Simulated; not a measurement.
# B3Se: a trial structure relaxed, part 4 of 4

Where does B3Se go from the start given, Ni3Sn (D0_19) type (P6_3/mmc, No. 194)?

DFT PBE, scalar-relativistic, plane waves, PAW. Earlier steps stand in the parts before.

## 5. Relaxing cell and atoms (candidate A)

input.yaml reads:

```yaml
crystal:
  lattice:
    - [5.8357416422, 0.0, 0.0]
    - [-2.9178708211, 5.0539005121, 0.0]
    - [0.0, 0.0, 2.7758750665]
  atoms:
    - { symbol: B, position: [0.8787246404, 0.7574492807, 0.25] }
    - { symbol: B, position: [0.1212753596, 0.8787246404, 0.75] }
    - { symbol: B, position: [0.2425507193, 0.1212753596, 0.25] }
    - { symbol: B, position: [0.1212753596, 0.2425507193, 0.75] }
    - { symbol: B, position: [0.8787246404, 0.1212753596, 0.25] }
    - { symbol: B, position: [0.7574492807, 0.8787246404, 0.75] }
    - { symbol: Se, position: [0.3333333333, 0.6666666667, 0.25] }
    - { symbol: Se, position: [0.6666666667, 0.3333333333, 0.75] }
basis:
  ecutwfc: 420
kpoints:
  mp_grid: { grid: [6, 6, 14] }
hamiltonian:
  xc: pbe
scf:
  occupations: { method: gaussian, width: 0.1 }
output:
  forces: true
  stress: true
  eigenvalues: true
relax:
  adjacent_minimum: "off"
  f_tol: 0.01
  max_steps: 80
  cell: { stress_tol: 0.05 }
```

Run with:

```
$ dft run input.yaml --threads 1 --pin off --max-ram 2560MiB --backend cpu --events-out ev --progress --plain --runs-dir out
```

Log:

```text
Warning: RAYON_NUM_THREADS=1 ignored (pool sized by the plan → 1); use --threads N
Engine: dft, x86_64-unknown-linux-gnu
Pseudopotentials: kind: paw
Pseudopotential: B, paw, valence charge 3, recommended cutoff 420 eV (normal), B.paw
Pseudopotential: Se, paw, valence charge 16, recommended cutoff 420 eV (normal), Se.paw
Functional definition: PBE
  parameter kappa = 0.804
  parameter beta = 0.06672455060314922
  exchange = pbe_x(kappa = kappa, mu = beta*pi^2/3)
  correlation = pbe_c(beta = beta)
Crystal: 8 atoms, lattice volume = 81.870 Å³
Basis set: ecut = 420 eV, 1605 PW (Γ), exchange–correlation on 80×80×40 points (8 copies of the dense FFT grid, shifted against one another)
Bands: 33, of which v1, the nominal top of the filled ones, is band 25 counted from 1 (24 counted from 0)
Symmetry: 24 space group operations
Space group: P63/mmc (ITA 194), of the structure as read, at distance tolerance 4.3e-5 Å
k-points: 56 of 504
Non-local potential: B, projectors of the file, l = 0: 2, l = 1: 2, l = 2: 1
Non-local potential: Se, projectors of the file, l = 0: 2, l = 1: 2, l = 2: 3, l = 3: 1
PAW form: soft (Blöchl's): semilocal exchange-correlation on the pseudo side does not see the compensation charge
PAW one-centre angular grid: B, 110 points (default); XC on 64 Gauss nodes
PAW one-centre angular grid: Se, 590 points (default); XC on 64 Gauss nodes
Initial density: superposition of atomic densities (neutral atoms: chi_scale 0, normalization atom), corrected by the library's trained network
Initial wavefunctions: pseudopotential atomic-orbital guess
Functional: x = pbe(κ = 0.804, μ = 0.2195149727645171), c = pbe(β = 0.06672455060314922)
SCF iter   1: F=—  HF=-11863.790172 eV  |F-HF|=—  |Δ(HF+E_count)|=         —  Δρ=1.18e-2  dr2=1.51e-1  ethr=1.77e-3  ⟨swp⟩=5.7  Hψ=7699  notcnv=0  defer=5
preconditioner: auto → Kerker (q_TF=auto, 2.513 Å⁻¹)  [metal: Δε(μ)=0.010 eV  Ē_g=9.656 eV  σ=0.100 eV  W_gap=0.05  n_scr=20 (ndim 8)  ℏωp=22.5 eV  f_vac=0.000  D(μ)=3.91/eV (n_scr^D=32)]
SCF iter   2: F=—  HF=-11863.760052 eV  |F-HF|=—  |Δ(HF+E_count)|=   3.01e-2  Δρ=6.72e-3  dr2=5.95e-2  ethr=3.03e-4  ⟨swp⟩=1.0  Hψ=2296  notcnv=0  defer=8
SCF iter   3: F=—  HF=-11863.743004 eV  |F-HF|=—  |Δ(HF+E_count)|=   1.70e-2  Δρ=1.20e-3  dr2=1.61e-3  ethr=1.19e-4  ⟨swp⟩=2.0  Hψ=2380  notcnv=0  defer=8
SCF iter   4: F=—  HF=-11863.742150 eV  |F-HF|=—  |Δ(HF+E_count)|=   8.54e-4  Δρ=5.03e-4  dr2=2.07e-4  ethr=3.21e-6  ⟨swp⟩=2.0  Hψ=3124  notcnv=0  defer=8
SCF iter   5: F=—  HF=-11863.742158 eV  |F-HF|=—  |Δ(HF+E_count)|=   8.24e-6  Δρ=1.36e-4  dr2=1.75e-5  ethr=4.15e-7  ⟨swp⟩=2.3  Hψ=3003  notcnv=0  defer=8
SCF iter   6: F=—  HF=-11863.742162 eV  |F-HF|=—  |Δ(HF+E_count)|=   3.83e-6  Δρ=2.68e-5  dr2=6.78e-7  ethr=3.50e-8  ⟨swp⟩=2.7  Hψ=3155  notcnv=0  defer=35
SCF iter   7: F=-11863.742162 eV  HF=-11863.742162 eV  |F-HF|=6.70e-9  |Δ(HF+E_count)|=   1.87e-7  Δρ=4.86e-6  dr2=1.64e-8  ethr=2.00e-10  ⟨swp⟩=8.6  Hψ=8017  notcnv=0
SCF 1 converged in 7 iterations: F = -11863.742162 eV  dr2 = 1.64e-8
relax step   1: F+E_penalty+E_count = -11863.74216202 eV  Δ(F+E_penalty+E_count) = +0.000e0 eV  max|allowed force component| = 1.433e-1 eV/Å  Δτ_max = 0.0000 Å  P = -0.055 GPa  Ω = 81.870 Å³  (7 SCF iters, dr2 threshold 1.00e-7 eV, accepted)
Crystal: 8 atoms, lattice volume = 82.395 Å³
Initial density: handed on by an earlier stage of this run
Initial wavefunctions: those handed on with the density
iter 1 solved again at ethr=5.94e-6 eV; its pass at ethr=3.10e-3 eV (dr2=2.97e-3 eV) is discarded
SCF iter   1: F=—  HF=-11863.747290 eV  |F-HF|=—  |Δ(HF+E_count)|=         —  Δρ=1.42e-3  dr2=2.95e-3  ethr=5.94e-6  ⟨swp⟩=1.7  Hψ=7202  notcnv=0
preconditioner: auto → Kerker (q_TF=auto, 2.510 Å⁻¹)  [metal: Δε(μ)=0.016 eV  Ē_g=9.655 eV  σ=0.100 eV  W_gap=0.09  n_scr=20 (ndim 8)  ℏωp=22.4 eV  f_vac=0.000  D(μ)=3.79/eV (n_scr^D=32)]
SCF iter   2: F=—  HF=-11863.746744 eV  |F-HF|=—  |Δ(HF+E_count)|=   5.46e-4  Δρ=6.13e-4  dr2=4.42e-4  ethr=5.90e-6  ⟨swp⟩=1.0  Hψ=1849  notcnv=0
SCF iter   3: F=—  HF=-11863.746622 eV  |F-HF|=—  |Δ(HF+E_count)|=   1.23e-4  Δρ=1.88e-4  dr2=3.53e-5  ethr=8.84e-7  ⟨swp⟩=2.7  Hψ=3261  notcnv=0
SCF iter   4: F=—  HF=-11863.746613 eV  |F-HF|=—  |Δ(HF+E_count)|=   8.38e-6  Δρ=6.25e-5  dr2=3.65e-6  ethr=7.07e-8  ⟨swp⟩=2.9  Hψ=3510  notcnv=0
SCF iter   5: F=-11863.746613 eV  HF=-11863.746613 eV  |F-HF|=6.62e-9  |Δ(HF+E_count)|=   3.59e-7  Δρ=1.81e-5  dr2=3.30e-7  ethr=1.60e-9  ⟨swp⟩=5.2  Hψ=7747  notcnv=0
SCF 2 converged in 5 iterations: F = -11863.746613 eV  dr2 = 3.30e-7
relax step   2: F+E_penalty+E_count = -11863.74661279 eV  Δ(F+E_penalty+E_count) = -4.451e-3 eV  max|allowed force component| = 1.150e-1 eV/Å  Δτ_max = 0.0075 Å  P = -0.438 GPa  Ω = 82.395 Å³  energy of the carried Pulay correction = -5.179e-4 eV  (5 SCF iters, dr2 threshold 8.00e-7 eV, accepted)
Crystal: 8 atoms, lattice volume = 82.018 Å³
iter 1 solved again at ethr=1.58e-4 eV; its pass at ethr=3.10e-3 eV (dr2=7.91e-2 eV) is discarded
SCF iter   1: F=—  HF=-11863.757720 eV  |F-HF|=—  |Δ(HF+E_count)|=         —  Δρ=5.36e-3  dr2=8.10e-2  ethr=1.58e-4  ⟨swp⟩=1.1  Hψ=8154  notcnv=0
preconditioner: auto → Kerker (q_TF=auto, 2.512 Å⁻¹)  [metal: Δε(μ)=0.012 eV  Ē_g=9.746 eV  σ=0.100 eV  W_gap=0.07  n_scr=20 (ndim 8)  ℏωp=22.5 eV  f_vac=0.000  D(μ)=3.12/eV (n_scr^D=32)]
SCF iter   2: F=—  HF=-11863.745702 eV  |F-HF|=—  |Δ(HF+E_count)|=   1.20e-2  Δρ=2.97e-3  dr2=2.16e-2  ethr=1.58e-4  ⟨swp⟩=1.0  Hψ=1848  notcnv=0
SCF iter   3: F=—  HF=-11863.740170 eV  |F-HF|=—  |Δ(HF+E_count)|=   5.53e-3  Δρ=5.83e-4  dr2=1.16e-3  ethr=4.32e-5  ⟨swp⟩=2.0  Hψ=2377  notcnv=0
SCF iter   4: F=—  HF=-11863.739790 eV  |F-HF|=—  |Δ(HF+E_count)|=   3.80e-4  Δρ=2.59e-4  dr2=6.18e-5  ethr=2.32e-6  ⟨swp⟩=2.0  Hψ=3227  notcnv=0
SCF iter   5: F=—  HF=-11863.739758 eV  |F-HF|=—  |Δ(HF+E_count)|=   3.18e-5  Δρ=1.07e-4  dr2=7.61e-6  ethr=1.24e-7  ⟨swp⟩=2.0  Hψ=3173  notcnv=0
SCF iter   6: F=-11863.739759 eV  HF=-11863.739759 eV  |F-HF|=2.53e-8  |Δ(HF+E_count)|=   4.41e-7  Δρ=1.42e-5  dr2=2.67e-7  ethr=1.60e-9  ⟨swp⟩=3.9  Hψ=7907  notcnv=0
SCF 3 converged in 6 iterations: F = -11863.739759 eV  dr2 = 2.67e-7
relax step   3: F+E_penalty+E_count = -11863.73975872 eV  Δ(F+E_penalty+E_count) = +6.854e-3 eV  max|allowed force component| = 1.774e-1 eV/Å  Δτ_max = 0.0290 Å  P = +2.359 GPa  Ω = 82.018 Å³  energy of the carried Pulay correction = -1.470e-4 eV  (6 SCF iters, dr2 threshold 8.00e-7 eV, rejected (line search))
Crystal: 8 atoms, lattice volume = 82.654 Å³
iter 1 solved again at ethr=9.60e-5 eV; its pass at ethr=3.10e-3 eV (dr2=4.80e-2 eV) is discarded
SCF iter   1: F=—  HF=-11863.761337 eV  |F-HF|=—  |Δ(HF+E_count)|=         —  Δρ=3.76e-3  dr2=4.78e-2  ethr=9.60e-5  ⟨swp⟩=1.0  Hψ=7311  notcnv=0
preconditioner: auto → Kerker (q_TF=auto, 2.509 Å⁻¹)  [metal: Δε(μ)=0.013 eV  Ē_g=9.653 eV  σ=0.100 eV  W_gap=0.07  n_scr=20 (ndim 8)  ℏωp=22.4 eV  f_vac=0.000  D(μ)=3.38/eV (n_scr^D=32)]
SCF iter   2: F=—  HF=-11863.754550 eV  |F-HF|=—  |Δ(HF+E_count)|=   6.79e-3  Δρ=1.90e-3  dr2=1.11e-2  ethr=9.55e-5  ⟨swp⟩=1.0  Hψ=1848  notcnv=0
SCF iter   3: F=—  HF=-11863.751966 eV  |F-HF|=—  |Δ(HF+E_count)|=   2.58e-3  Δρ=4.78e-4  dr2=7.49e-4  ethr=2.23e-5  ⟨swp⟩=2.2  Hψ=2343  notcnv=0
SCF iter   4: F=—  HF=-11863.751747 eV  |F-HF|=—  |Δ(HF+E_count)|=   2.19e-4  Δρ=2.10e-4  dr2=4.66e-5  ethr=1.50e-6  ⟨swp⟩=2.0  Hψ=3190  notcnv=0
SCF iter   5: F=—  HF=-11863.751718 eV  |F-HF|=—  |Δ(HF+E_count)|=   2.94e-5  Δρ=8.00e-5  dr2=4.77e-6  ethr=9.32e-8  ⟨swp⟩=2.8  Hψ=3306  notcnv=0
SCF iter   6: F=—  HF=-11863.751718 eV  |F-HF|=—  |Δ(HF+E_count)|=   8.29e-8  Δρ=1.08e-5  dr2=1.20e-7  ethr=9.54e-9  ⟨swp⟩=2.4  Hψ=2629  notcnv=0
SCF iter   7: F=—  HF=-11863.751718 eV  |F-HF|=—  |Δ(HF+E_count)|=   2.97e-8  Δρ=3.34e-6  dr2=7.75e-9  ethr=2.41e-10  ⟨swp⟩=2.4  Hψ=2568  notcnv=0
SCF iter   8: F=—  HF=-11863.751718 eV  |F-HF|=—  |Δ(HF+E_count)|=   3.28e-9  Δρ=4.25e-7  dr2=1.05e-10  ethr=1.55e-11  ⟨swp⟩=2.3  Hψ=2643  notcnv=0
SCF iter   9: F=-11863.751718 eV  HF=-11863.751718 eV  |F-HF|=0.00e0  |Δ(HF+E_count)|=  6.00e-11  Δρ=5.30e-8  dr2=1.38e-12  ethr=1.00e-12  ⟨swp⟩=4.0  Hψ=5837  notcnv=0
the search or the solves at the SCF's close seem to have found levels that the self-consistency loop had missed (the run counts 1). By its estimate they hold under 1e-12 electrons; where the run keeps them, the occupations were computed again with them
SCF 4 converged in 9 iterations: F = -11863.751718 eV  dr2 = 1.38e-12
relax step   4: F+E_penalty+E_count = -11863.75171789 eV  Δ(F+E_penalty+E_count) = -5.105e-3 eV  max|allowed force component| = 1.958e-2 eV/Å  Δτ_max = 0.0140 Å  P = -0.021 GPa  Ω = 82.654 Å³  energy of the carried Pulay correction = -7.723e-4 eV  (9 SCF iters, accepted)
Crystal: 8 atoms, lattice volume = 82.858 Å³
iter 1 solved again at ethr=8.16e-7 eV; its pass at ethr=3.10e-3 eV (dr2=4.08e-4 eV) is discarded
SCF iter   1: F=—  HF=-11863.751861 eV  |F-HF|=—  |Δ(HF+E_count)|=         —  Δρ=6.01e-4  dr2=4.11e-4  ethr=8.16e-7  ⟨swp⟩=2.3  Hψ=7639  notcnv=0
preconditioner: auto → Kerker (q_TF=auto, 2.508 Å⁻¹)  [metal: Δε(μ)=0.022 eV  Ē_g=9.647 eV  σ=0.100 eV  W_gap=0.12  n_scr=20 (ndim 8)  ℏωp=22.3 eV  f_vac=0.000  D(μ)=3.35/eV (n_scr^D=32)]
SCF iter   2: F=—  HF=-11863.751776 eV  |F-HF|=—  |Δ(HF+E_count)|=   8.58e-5  Δρ=2.98e-4  dr2=9.64e-5  ethr=8.16e-7  ⟨swp⟩=1.0  Hψ=1848  notcnv=0
SCF iter   3: F=—  HF=-11863.751726 eV  |F-HF|=—  |Δ(HF+E_count)|=   4.91e-5  Δρ=6.98e-5  dr2=5.80e-6  ethr=1.93e-7  ⟨swp⟩=2.6  Hψ=2999  notcnv=0
SCF iter   4: F=—  HF=-11863.751723 eV  |F-HF|=—  |Δ(HF+E_count)|=   3.48e-6  Δρ=2.01e-5  dr2=4.46e-7  ethr=1.16e-8  ⟨swp⟩=2.0  Hψ=3235  notcnv=0
SCF iter   5: F=—  HF=-11863.751723 eV  |F-HF|=—  |Δ(HF+E_count)|=   7.11e-8  Δρ=7.43e-6  dr2=3.62e-8  ethr=8.92e-10  ⟨swp⟩=2.0  Hψ=3200  notcnv=0
SCF iter   6: F=-11863.751723 eV  HF=-11863.751723 eV  |F-HF|=5.75e-10  |Δ(HF+E_count)|=   1.57e-8  Δρ=9.72e-7  dr2=1.60e-9  ethr=5.07e-11  ⟨swp⟩=4.1  Hψ=5598  notcnv=0
SCF 5 converged in 6 iterations: F = -11863.751723 eV  dr2 = 1.60e-9
relax step   5: F+E_penalty+E_count = -11863.75172296 eV  Δ(F+E_penalty+E_count) = -5.065e-6 eV  max|allowed force component| = 2.651e-4 eV/Å  Δτ_max = 0.0038 Å  P = -0.045 GPa  Ω = 82.858 Å³  energy of the carried Pulay correction = -9.718e-4 eV  (6 SCF iters, dr2 threshold 2.53e-8 eV, accepted)
Crystal: 8 atoms, lattice volume = 82.808 Å³
iter 1 solved again at ethr=7.55e-8 eV; its pass at ethr=3.10e-3 eV (dr2=3.77e-5 eV) is discarded
SCF iter   1: F=—  HF=-11863.751806 eV  |F-HF|=—  |Δ(HF+E_count)|=         —  Δρ=1.22e-4  dr2=3.74e-5  ethr=7.55e-8  ⟨swp⟩=1.1  Hψ=7020  notcnv=0
preconditioner: auto → Kerker (q_TF=auto, 2.508 Å⁻¹)  [metal: Δε(μ)=0.012 eV  Ē_g=9.650 eV  σ=0.100 eV  W_gap=0.07  n_scr=20 (ndim 8)  ℏωp=22.4 eV  f_vac=0.000  D(μ)=3.35/eV (n_scr^D=32)]
SCF iter   2: F=—  HF=-11863.751780 eV  |F-HF|=—  |Δ(HF+E_count)|=   2.56e-5  Δρ=3.96e-5  dr2=4.31e-6  ethr=7.49e-8  ⟨swp⟩=1.0  Hψ=1851  notcnv=0
SCF iter   3: F=—  HF=-11863.751780 eV  |F-HF|=—  |Δ(HF+E_count)|=   3.33e-7  Δρ=1.41e-5  dr2=3.36e-7  ethr=8.63e-9  ⟨swp⟩=1.7  Hψ=2586  notcnv=0
SCF iter   4: F=—  HF=-11863.751780 eV  |F-HF|=—  |Δ(HF+E_count)|=   4.50e-8  Δρ=7.25e-6  dr2=4.41e-8  ethr=6.72e-10  ⟨swp⟩=1.6  Hψ=1956  notcnv=0
SCF iter   5: F=-11863.751780 eV  HF=-11863.751780 eV  |F-HF|=1.82e-10  |Δ(HF+E_count)|=   4.61e-9  Δρ=1.52e-6  dr2=2.43e-9  ethr=1.55e-11  ⟨swp⟩=4.0  Hψ=5899  notcnv=0
SCF 6 converged in 5 iterations: F = -11863.751780 eV  dr2 = 2.43e-9
relax step   6: F+E_penalty+E_count = -11863.75178041 eV  Δ(F+E_penalty+E_count) = -5.746e-5 eV  max|allowed force component| = 1.896e-5 eV/Å  Δτ_max = 0.0003 Å  P = +0.001 GPa  Ω = 82.808 Å³  energy of the carried Pulay correction = -9.225e-4 eV  (5 SCF iters, dr2 threshold 7.74e-9 eV, accepted)
Initial wavefunctions: pseudopotential atomic-orbital guess (no wavefunctions were taken with the density)
iter 1 solved again at ethr=9.89e-9 eV; its pass at ethr=3.10e-3 eV (dr2=4.95e-6 eV) is discarded
SCF iter   1: F=—  HF=-11863.752111 eV  |F-HF|=—  |Δ(HF+E_count)|=         —  Δρ=4.20e-4  dr2=3.08e-6  ethr=9.89e-9  ⟨swp⟩=3.4  Hψ=12678  notcnv=0
preconditioner: auto → Kerker (q_TF=auto, 2.508 Å⁻¹)  [metal: Δε(μ)=0.010 eV  Ē_g=9.651 eV  σ=0.100 eV  W_gap=0.06  n_scr=20 (ndim 8)  ℏωp=22.4 eV  f_vac=0.000  D(μ)=3.35/eV (n_scr^D=32)]
SCF iter   2: F=—  HF=-11863.752586 eV  |F-HF|=—  |Δ(HF+E_count)|=   4.75e-4  Δρ=2.13e-4  dr2=7.88e-7  ethr=6.16e-9  ⟨swp⟩=1.0  Hψ=1848  notcnv=0
SCF iter   3: F=—  HF=-11863.752755 eV  |F-HF|=—  |Δ(HF+E_count)|=   1.69e-4  Δρ=2.94e-6  dr2=3.25e-9  ethr=1.58e-9  ⟨swp⟩=1.0  Hψ=1848  notcnv=0
SCF iter   4: F=—  HF=-11863.752755 eV  |F-HF|=—  |Δ(HF+E_count)|=   2.28e-8  Δρ=5.87e-7  dr2=1.68e-10  ethr=6.49e-12  ⟨swp⟩=2.0  Hψ=3247  notcnv=0
SCF iter   5: F=-11863.752755 eV  HF=-11863.752755 eV  |F-HF|=3.27e-11  |Δ(HF+E_count)|=  8.73e-11  Δρ=3.18e-7  dr2=5.37e-11  ethr=1.00e-12  ⟨swp⟩=4.6  Hψ=6424  notcnv=0
SCF 7 converged in 5 iterations: F = -11863.752755 eV  dr2 = 5.37e-11
relax step   7: F+E_penalty+E_count = -11863.75275544 eV  Δ(F+E_penalty+E_count) = -9.750e-4 eV  max|allowed force component| = 4.407e-5 eV/Å  Δτ_max = 0.0000 Å  P = +0.015 GPa  Ω = 82.808 Å³  stress off target by 1.71e-2 GPa  SCF on the basis re-selected at this cell (its energy is not comparable with the rows above)  (5 SCF iters)
basis re-selected at this cell: Δ(F+E_penalty+E_count) = -9.750e-4 eV, ΔP = +0.014 GPa vs the last step (what re-selecting the basis moved, of the pressure what is left beyond the Pulay correction that the steps carried, after the strain that the cell walked since its last selection, with what the two solves' SCF thresholds leave and, on support functions, any second-order correction that the steps lacked; it is no measure of the basis error at this ecutwfc). This SCF's stress stands 1.71e-2 GPa from its target on what of the cell is left free (relax.cell.stress_tol is 5.00e-2 GPa) and its largest allowed force component is 4.41e-5 eV/Å (relax.f_tol is 1.00e-2 eV/Å): within both
SCF converged after 5 iterations
Free energy (F): -11863.752755 eV
Harris-Foulkes:  -11863.752755 eV  (|F-HF|=3.27e-11)
Internal energy: -11863.735996 eV  (E = F + TS)
E sigma→0 (E₀):  -11863.744376 eV
Entropy (-TS):   -0.016759 eV (-2.095 meV/atom)
Fermi energy:    10.914733 eV
--- Per-component energies (eV) ---
  E_band       = -622.009661
  E_kinetic    = 511.683969
  E_local      = -4744.948807  (includes V_loc(G=0)·N_el)
  E_nonlocal   = -1114.106017
  E_hartree    = 2363.794634
  E_xc         = -396.649055
  E_vxc        = -419.585493  (∫ρ·V_xc dr)
  E_paw        = -4295.888830  (= ΣΔE_a)
  E_vpaw       = 417.358898  (= ΣTr[D̂ρ^β])
  E_aug_tail   = -0.001111  (compensation charges beyond the density's cutoff)
  E_ewald      = -4187.620777
  E_smearing   = -0.016759  (= −TS)
  E_closure    = 0.000000  (closes the sum)
  Σ components = -11863.752755   (vs F -11863.752755, Δ=0.00e0)
--- Forces (eV/Å), atoms counted from 1 ---
  atom   1  B      0.00000000     0.00004407     0.00000000
  atom   2  B     -0.00003817     0.00002204    -0.00000000
  atom   3  B     -0.00003817    -0.00002204     0.00000000
  atom   4  B     -0.00000000    -0.00004407    -0.00000000
  atom   5  B      0.00003817    -0.00002204     0.00000000
  atom   6  B      0.00003817     0.00002204     0.00000000
  atom   7  Se     0.00000000     0.00000000     0.00000000
  atom   8  Se    -0.00000000    -0.00000000    -0.00000000
  max |Σ_I F_I| component: 1.85e-17 eV/Å
--- Stress (GPa, compression-positive) ---
        0.017053       0.000000       0.000000
        0.000000       0.017053       0.000000
        0.000000       0.000000       0.010802
  P = ⅓ Tr σ = 0.0150 GPa (0.150 kbar)
--- Band table (eV; the first three rows and the last of 56) ---
  k-point 0: bands = ["-37.7185", "-37.7185", "-37.6726", "-37.6726", "-37.6723", "-37.6723", "-37.6112", "-37.6112", "-37.6108", "-37.6108", "-5.7453", "-3.2244", "-3.1913", "0.3764", "0.3764", "2.9627", "2.9627", "7.3347", "8.6507", "8.6507", "8.6629", "10.9059", "11.2463", "11.2463", "11.8488", "11.8488", "13.4455", "13.5393", "13.7662", "15.3458", "15.3458", "15.4669", "16.3122"]
  k-point 1: bands = ["-37.7170", "-37.7170", "-37.6730", "-37.6730", "-37.6727", "-37.6727", "-37.6111", "-37.6111", "-37.6107", "-37.6107", "-5.6645", "-3.1465", "-3.1099", "0.4457", "0.4457", "3.0402", "3.0402", "6.7856", "8.6944", "8.7254", "8.7254", "10.8916", "10.8916", "10.9979", "11.9043", "11.9043", "12.1892", "13.1015", "14.2577", "15.1103", "15.1103", "16.1678", "16.3945"]
  k-point 2: bands = ["-37.7130", "-37.7130", "-37.6741", "-37.6741", "-37.6738", "-37.6738", "-37.6110", "-37.6110", "-37.6106", "-37.6106", "-5.4231", "-2.9177", "-2.8667", "0.6527", "0.6527", "3.2678", "3.2678", "5.5391", "8.7086", "8.9471", "8.9471", "10.0262", "10.0262", "10.3903", "11.2738", "11.7668", "12.0370", "12.0370", "14.3319", "14.3319", "15.0983", "16.6139", "16.6139"]
  k-point 55: bands = ["-37.6894", "-37.6894", "-37.6804", "-37.6804", "-37.6804", "-37.6804", "-37.6103", "-37.6103", "-37.6103", "-37.6103", "-1.5422", "-1.5422", "-1.0522", "-1.0522", "2.6054", "2.6054", "4.5543", "4.5543", "4.8270", "4.8270", "7.9708", "7.9708", "9.7312", "9.7312", "10.5446", "10.5446", "11.3793", "11.3793", "11.9560", "11.9560", "14.2510", "14.2510", "15.5865"]
--- Relaxed structure (6 steps of the walk, 5 accepted, 1 SCFs on fresh bases) ---
  F+E_penalty+E_count = -11863.75275544 eV   max|allowed force component| = 4.407e-5 eV/Å   (the final SCF, on the basis selected at the relaxed cell)
  cell:  # Å, volume = 82.8077 Å³
    - [5.856926990265147, 0.0, 0.0]
    - [-2.9284634951325734, 5.072247561680351, 0.0]
    - [0.0, 0.0, 2.787406659160631]
  atoms:
    - { symbol: B, position: [0.8811964009583229, 0.7623928019166457, 0.25] }
    - { symbol: B, position: [0.11880359904167681, 0.8811964009583227, 0.7500000000000001] }
    - { symbol: B, position: [0.2376071980833539, 0.11880359904167692, 0.25] }
    - { symbol: B, position: [0.11880359904167695, 0.2376071980833539, 0.7500000000000001] }
    - { symbol: B, position: [0.881196400958323, 0.11880359904167692, 0.25] }
    - { symbol: B, position: [0.7623928019166459, 0.8811964009583227, 0.7500000000000001] }
    - { symbol: Se, position: [0.33333333333333326, 0.6666666666666665, 0.25] }
    - { symbol: Se, position: [0.6666666666666666, 0.33333333333333326, 0.7500000000000001] }
```

Wall time 58 s (1 thread of Intel Xeon Platinum 8488C (Sapphire Rapids), shared host); peak memory 0.49 GiB.

The steps of the relaxation:

| step | energy from step 1 (eV/cell) | largest force component (eV/Å) | pressure (GPa) | volume (Å³) |
| --- | --- | --- | --- | --- |
| 1 | 0.0000 | 0.1433 | -0.06 | 81.87 |
| 2 | -0.0045 | 0.1150 | -0.44 | 82.39 |
| 3 | 0.0024 | 0.1774 | 2.36 | 82.02 |
| 4 | -0.0096 | 0.0196 | -0.02 | 82.65 |
| 5 | -0.0096 | 0.0003 | -0.05 | 82.86 |
| 6 | -0.0096 | 0.0000 | 0.00 | 82.81 |
| 7 | -0.0106 | 0.0000 | 0.01 | 82.81 |

Step 1 is the start. Step 7 repeats the geometry before it on a plane-wave basis chosen anew for that cell, so its energy need not be comparable with the rows above. Step 3 was tried and not accepted.

|  | before | after | change |
| --- | --- | --- | --- |
| a (Å) | 5.836 | 5.857 | +0.4 % |
| b (Å) | 5.836 | 5.857 | +0.4 % |
| c (Å) | 2.776 | 2.787 | +0.4 % |
| volume (Å³/atom) | 10.23 | 10.35 | +1.1 % |
| shortest distance (Å) | 1.852 | 1.843 | -0.5 % |
| space group (0.01 Å) | P6_3/mmc | P6_3/mmc | same |

The run keeps the 24 symmetry operations of the start, so it could not have lowered the symmetry.

## 6. Results

What follows sums up all 4 parts.

Formation energies count from the elements, computed with the same settings in runs not shown here.

Rows marked E are candidates relaxed earlier by the same steps.

```
candidate                                   start  space group at the end  atoms  volume (Å³/atom)  energy above the lowest (meV/atom)  gap on the mesh (eV)  formation energy (eV/atom)
        A  Ni3Sn (D0_19) type (P6_3/mmc, No. 194)                P6_3/mmc      8             10.35                                 0.0                  0.00                      +1.238
       E1      Cu3Au (L1_2) type (Pm-3m, No. 221)                   Pm-3m      4             10.08                               988.7                  0.00                      +2.226
```

What this shows: The lowest is A, in P6_3/mmc; E1 follows 989 meV/atom higher. The ranking holds among these candidates alone. The lowest formation energy here, +1.24 eV/atom, is positive, so the elements lie lower than the structures tried; another structure of the compound can lie lower. Spin polarisation is off in the runs that give these values; a magnetic solution could lie lower.
